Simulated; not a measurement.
# NaTaSe2: a trial structure relaxed, part 4 of 4

The task: take a trial cell of NaTaSe2 to zero force and stress.

DFT PBE, scalar-relativistic, plane waves, PAW.

## 6. Changed: mp_grid.grid [6, 6, 2]

The input, input.yaml:

```yaml
crystal:
  lattice:
    - [3.5512750829, 0.0, 0.0]
    - [-1.7756375414, 3.0754944376, 0.0]
    - [0.0, 0.0, 15.0713906542]
  atoms:
    - { symbol: Na, position: [0.0, 0.0, 0.0] }
    - { symbol: Na, position: [0.0, 0.0, 0.5] }
    - { symbol: Ta, position: [0.0, 0.0, 0.25] }
    - { symbol: Ta, position: [0.0, 0.0, 0.75] }
    - { symbol: Se, position: [0.3333333333, 0.6666666667, 0.1406047701] }
    - { symbol: Se, position: [0.6666666667, 0.3333333333, 0.6406047701] }
    - { symbol: Se, position: [0.3333333333, 0.6666666667, 0.3593952299] }
    - { symbol: Se, position: [0.6666666667, 0.3333333333, 0.8593952299] }
basis:
  ecutwfc: 420
kpoints:
  mp_grid: { grid: [6, 6, 2] }
hamiltonian:
  xc: pbe
scf:
  occupations: { method: gaussian, width: 0.02 }
output:
  forces: true
  eigenvalues: true
  stress: true
```

On the command line:

```console
$ dft run input.yaml --threads 1 --pin off --max-ram 2048MiB --backend cpu --events-out ev --progress --plain --runs-dir out
```

The log of the run (excerpt; [...] marks lines left out):

```text
Warning: RAYON_NUM_THREADS=1 ignored (pool sized by the plan → 1); use --threads N
[...]
Pseudopotentials: kind: paw
Pseudopotential: Na, paw, valence charge 9, recommended cutoff 420 eV (normal), Na.paw
Pseudopotential: Ta, paw, valence charge 13, recommended cutoff 420 eV (normal), Ta.paw
Pseudopotential: Se, paw, valence charge 16, recommended cutoff 420 eV (normal), Se.paw
Functional definition: PBE
[...]
Crystal: 8 atoms, lattice volume = 164.609 Å³
[...]
  atom   5  Se     0.00000000    -0.00000000    -0.00653260
  atom   6  Se     0.00000000     0.00000000    -0.00653260
  atom   7  Se     0.00000000    -0.00000000     0.00653260
  atom   8  Se     0.00000000     0.00000000     0.00653260
[...]
--- Stress (GPa, compression-positive) ---
        0.009042       0.000000       0.000000
        0.000000       0.009042       0.000000
        0.000000       0.000000       0.037234
  P = ⅓ Tr σ = 0.0184 GPa (0.184 kbar)
--- Band table (eV; the first three rows and the last of 14) ---
[...]
```

Wall time 9.7 s (1 thread of Arm Neoverse V1, shared host); peak memory 0.46 GiB.

```csv
run,ending,energy change,pressure (GPa),gap (eV),force (eV/Å),cycles,time
step 5,converged,0,0.0,0.47,0.00,-,3.5 min
variant,converged,+1.0 meV/atom,0.0,0.48,0.01,7,9.7 s
```

Changing the k-point mesh moves the energy by +1.0 meV/atom. The energy is not variational in the mesh, so the sign tells nothing.

## 7. Outcome

This closing draws on all 4 parts. Changes of volume or cell count from the first structure of part 1.

| quantity | value |
| --- | --- |
| symmetry at the end (tolerance 0.02 Å) | space group P6_3/mmc (No. 194) |
| conventional cell | a = 3.551 Å, b = 3.551 Å, c = 15.071 Å, α = 90.00°, β = 90.00°, γ = 120.00° |
| volume | 20.58 Å³/atom |
| energy over the elements | -0.94 eV/atom |
| gap on the mesh | 0.47 eV |

**Reading.** The space group P6_3/mmc (No. 194) is kept, and the volume per atom grows by 8.5 % from the first guess. It lies below the elements, which doesn't yet make it stable: competing phases were not computed in this session. No finished test with a distortion of lower symmetry is shown, so the end may be a saddle point. Spin-orbit coupling is left out, which matters for the bands of Ta. Other magnetic orders were not searched.
